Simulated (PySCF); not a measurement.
# C2H8GeO2: core binding energies at several levels of theory, part 2 of 2

PySCF 2.14.0. Atoms count from 0.

### 9 Core-electron binding energies: SCAN, X2C

The job: settings as JSON, then the geometry in Å.

```
{"job": {"kind": "xps", "basis": "def2-TZVP"}, "charge": 0, "multiplicity": 1}
C     -1.910197     0.680581    -0.906256
O     -1.176926    -0.503723    -1.060480
Ge    -0.195616    -1.127918     0.280332
O      1.102222     0.027175     0.642431
C      2.085337     0.308162    -0.316607
H     -1.258615     1.565624    -0.785131
H     -2.524750     0.831979    -1.807666
H     -2.594338     0.646528    -0.036002
H     -1.016965    -1.189088     1.574927
H      0.378005    -2.446592    -0.254656
H      2.806815     1.016982     0.119438
H      2.646562    -0.595359    -0.624430
H      1.664021     0.768642    -1.229211
```

Level: delta-SCF UKS SCAN, def2-TZVP on the ionised atom, pcseg-1 elsewhere, spin-free X2C.

What it wrote:

```text
ground state, core basis on atom 0 (C), 140 functions
  cycle   1  E = -2325.28704063  |g| = 8.57e-01
  cycle   2  E = -2324.74311437  |g| = 1.82e+00
  cycle   3  E = -2325.43348264  |g| = 1.05e-01
  cycle   4  E = -2325.43564152  |g| = 5.06e-02
  cycle   5  E = -2325.43617187  |g| = 1.75e-02
  cycle   6  E = -2325.43623264  |g| = 7.10e-03
  cycle   7  E = -2325.43624381  |g| = 1.95e-03
  cycle   8  E = -2325.43624310  |g| = 4.10e-04
  E(ground) = -2325.57871371 Eh
hole in C 1s of atom 0
  cycle   1  E = -2314.15125241  |g| = 1.46e+00
  cycle   2  E = -2311.52986666  |g| = 2.32e+00
  cycle   3  E = -2313.95011187  |g| = 1.29e+00
  cycle   4  E = -2314.60774286  |g| = 4.28e-01
  cycle   5  E = -2314.66956692  |g| = 2.01e-01
  cycle   6  E = -2314.68125687  |g| = 1.04e-01
  cycle   7  E = -2314.68544632  |g| = 2.10e-02
  cycle   8  E = -2314.68562612  |g| = 6.69e-03
  cycle   9  E = -2314.68565610  |g| = 2.31e-03
  cycle  10  E = -2314.68566161  |g| = 1.29e-03
  cycle  11  E = -2314.68566193  |g| = 4.85e-04
  E(ion) = -2314.82721836 Eh   <S^2> = 0.7705   hole on atom = 1.000   binding energy = 292.563 eV
ground state, core basis on atom 1 (O), 140 functions
  cycle   1  E = -2325.46342415  |g| = 5.53e-02
  cycle   2  E = -2325.46156299  |g| = 1.13e-01
  cycle   3  E = -2325.46397049  |g| = 1.17e-02
  cycle   4  E = -2325.46399352  |g| = 4.38e-03
  cycle   5  E = -2325.46399612  |g| = 1.75e-03
  cycle   6  E = -2325.46399696  |g| = 4.02e-04
  E(ground) = -2325.60419440 Eh
hole in O 1s of atom 1
  cycle   1  E = -2304.86855917  |g| = 2.14e+00
  cycle   2  E = -2304.08900802  |g| = 2.15e+00
  cycle   3  E = -2305.44061563  |g| = 7.73e-01
  cycle   4  E = -2305.52750738  |g| = 6.16e-01
  cycle   5  E = -2305.67560757  |g| = 1.10e-01
  cycle   6  E = -2305.68045777  |g| = 1.37e-02
  cycle   7  E = -2305.68052118  |g| = 7.69e-03
  cycle   8  E = -2305.68054883  |g| = 1.27e-03
  cycle   9  E = -2305.68055118  |g| = 3.67e-04
  E(ion) = -2305.82117498 Eh   <S^2> = 0.7619   hole on atom = 1.000   binding energy = 538.323 eV
```

It took 15 s on 1 thread of Arm Neoverse V1, shared host; peak memory 0.42 GiB.

The holes in one table. −ε is the ground-state orbital energy:

```tsv
hole	stands for	environment	ΔSCF (eV)	−ε (eV)	⟨S²⟩
C1s on C0	C0, C4	methyl carbon bonded to O	292.56	274.7	0.771
O1s on O1	O1, O3	oxygen bonded to C, Ge	538.32	516.4	0.762
```

Each hole run stands for the others of its class of like atoms.

### 10 Core-electron binding energies: SCAN, non-relativistic

Settings changed since step 9:

```diff
@@ -1,2 +1,2 @@
-{"job": {"kind": "xps", "basis": "def2-TZVP"}, "charge": 0, "multiplicity": 1}
+{"job": {"kind": "xps", "x2c": false}, "charge": 0, "multiplicity": 1}
 C     -1.910197     0.680581    -0.906256
```

Level: delta-SCF UKS SCAN, pcX-2 on the ionised atom, pcseg-1 elsewhere, non-relativistic.

What it wrote:

```text
ground state, core basis on atom 0 (C), 154 functions
  cycle   1  E = -2307.92783217  |g| = 8.76e-01
  cycle   2  E = -2307.38573873  |g| = 1.83e+00
  cycle   3  E = -2308.07880861  |g| = 1.17e-01
  cycle   4  E = -2308.08146859  |g| = 5.22e-02
  cycle   5  E = -2308.08203090  |g| = 1.73e-02
  cycle   6  E = -2308.08209465  |g| = 5.98e-03
  cycle   7  E = -2308.08210204  |g| = 2.42e-03
  cycle   8  E = -2308.08210342  |g| = 5.53e-04
  cycle   9  E = -2308.08210363  |g| = 7.88e-05
  E(ground) = -2308.22240543 Eh
hole in C 1s of atom 0
  cycle   1  E = -2296.79846322  |g| = 1.50e+00
  cycle   2  E = -2294.09268256  |g| = 2.49e+00
  cycle   3  E = -2296.70531475  |g| = 1.21e+00
  cycle   4  E = -2297.27940781  |g| = 4.20e-01
  cycle   5  E = -2297.33671092  |g| = 1.75e-01
  cycle   6  E = -2297.34507680  |g| = 9.06e-02
  cycle   7  E = -2297.34823910  |g| = 2.07e-02
  cycle   8  E = -2297.34840374  |g| = 7.10e-03
  cycle   9  E = -2297.34843293  |g| = 2.37e-03
  cycle  10  E = -2297.34843901  |g| = 1.33e-03
  cycle  11  E = -2297.34843871  |g| = 4.84e-04
  E(ion) = -2297.48809086 Eh   <S^2> = 0.7721   hole on atom = 1.000   binding energy = 292.096 eV
ground state, core basis on atom 1 (O), 154 functions
  cycle   1  E = -2308.11155892  |g| = 6.65e-02
  cycle   2  E = -2308.11029714  |g| = 9.44e-02
  cycle   3  E = -2308.11183836  |g| = 2.80e-02
  cycle   4  E = -2308.11196047  |g| = 8.59e-03
  cycle   5  E = -2308.11197417  |g| = 2.67e-03
  cycle   6  E = -2308.11197402  |g| = 5.21e-04
  cycle   7  E = -2308.11197575  |g| = 8.81e-05
  E(ground) = -2308.25001955 Eh
hole in O 1s of atom 1
  cycle   1  E = -2287.53175093  |g| = 2.23e+00
  cycle   2  E = -2286.72729385  |g| = 2.39e+00
  cycle   3  E = -2288.18277989  |g| = 6.91e-01
  cycle   4  E = -2288.17387330  |g| = 6.89e-01
  cycle   5  E = -2288.36503895  |g| = 9.08e-02
  cycle   6  E = -2288.36824863  |g| = 1.76e-02
  cycle   7  E = -2288.36837050  |g| = 7.37e-03
  cycle   8  E = -2288.36839709  |g| = 1.55e-03
  cycle   9  E = -2288.36839710  |g| = 4.09e-04
  E(ion) = -2288.50659044 Eh   <S^2> = 0.7628   hole on atom = 1.000   binding energy = 537.246 eV
```

Wall time 17 s (1 thread of Arm Neoverse V1, shared host); peak memory 0.46 GiB.

Binding energies by hole, beside the orbital energy of the ground state; the difference holds orbital relaxation and, for a density functional, its self-interaction error:

```tsv
hole	stands for	environment	ΔSCF (eV)	−ε (eV)	⟨S²⟩
C1s on C0	C0, C4	methyl carbon bonded to O	292.10	274.7	0.772
O1s on O1	O1, O3	oxygen bonded to C, Ge	537.25	516.1	0.763
```

Each hole run stands for the others of its class of like atoms.

### 11 What came out

The summary covers parts 1 to 2.

| quantity | value |
| --- | --- |
| rotational constants (main isotopes) | 4.56, 2.47, 1.83 GHz |
| C1s binding energies, SCAN/pcX-2 | C0 292.18 eV |
| O1s binding energies, SCAN/pcX-2 | O1 537.61 eV |
| C1s binding energies, B3LYP/pcX-2 | C0 292.26 eV |
| O1s binding energies, B3LYP/pcX-2 | O1 537.40 eV |
| C1s binding energies, PBE0/pcX-2 | C0 291.66 eV |
| O1s binding energies, PBE0/pcX-2 | O1 536.93 eV |
| C1s binding energies, PBE/pcX-2 | C0 291.23 eV |
| O1s binding energies, PBE/pcX-2 | O1 536.67 eV |
| C1s binding energies, HF/pcX-2 | C0 292.17 eV |
| O1s binding energies, HF/pcX-2 | O1 536.87 eV |
| C1s binding energies, SCAN/pcX-1 | C0 292.20 eV |
| O1s binding energies, SCAN/pcX-1 | O1 537.71 eV |
| C1s binding energies, SCAN/def2-TZVP | C0 292.56 eV |
| O1s binding energies, SCAN/def2-TZVP | O1 538.32 eV |
| C1s binding energies, SCAN/pcX-2, non-relativistic | C0 292.10 eV |
| O1s binding energies, SCAN/pcX-2, non-relativistic | O1 537.25 eV |

In words: Single values in the summary come from the first run of each kind that ended normally (SCAN/pcX-2), which need not be the best level. Relaxing lowered the energy by 0.154 eV in 10 steps; the close pair that moved most is Ge2–H9, from 1.494 to 1.534 Å. No frequency check was run at this level, so the end point may be a saddle.
